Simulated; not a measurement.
# YB2: the cost of one run

Method: DFT PBEsol, with the methods named in each step.

### Step 1. Starting point

It takes space group P6/mmm (No. 191, hexagonal). Conventional cell: a = 3.304 Å, b = 3.304 Å, c = 3.846 Å, α = 90.00°, β = 90.00°, γ = 120.00°. Around Y (site symmetry 6/mmm) lie 12 B at 2.71 Å. B (site symmetry -6m2) has 3 B at 1.91 Å and 6 Y at 2.71 Å as nearest neighbours.

As a file:

```
CELL_PARAMETERS angstrom
3.30420 0.00000 0.00000
-1.65210 2.86152 0.00000
0.00000 0.00000 3.84650
ATOMIC_POSITIONS crystal
Y 0.00000 0.00000 0.00000
B 0.33333 0.66667 0.50000
B 0.66667 0.33333 0.50000
```

Atoms are numbered in the order of the input: Y1, B2, B3.

### Step 2. The bond as given, LAPW

File input.yaml:

```yaml
crystal:
  lattice:
    - [3.3042, 0.0, 0.0]
    - [-1.6521, 2.8615211392, 0.0]
    - [0.0, 0.0, 3.8465]
  atoms:
    - { symbol: "Y", position: [0.0, 0.0, 0.0] }
    - { symbol: B, position: [0.3333333333, 0.6666666667, 0.5] }
    - { symbol: B, position: [0.6666666667, 0.3333333333, 0.5] }
kpoints:
  mp_grid: { grid: [10, 10, 7] }
scf:
  occupations: { method: fermi_dirac, width: 0.05 }
hamiltonian:
  xc: pbesol
  pseudopotentials: { kind: all_electron, lapw: { basis_error: 0.001 } }
output:
  forces: true
  stress: true
  eigenvalues: true
  populations: true
```

On the command line:

```sh
$ dft run input.yaml --threads 1 --pin off --max-ram 3072MiB --backend cpu --events-out ev --progress --plain --runs-dir out
```

**Question.** How long does this run take on 1 thread of Arm Neoverse V2, shared host, and how much memory does it need?

About 12 s, with a peak of 0.31 GiB.
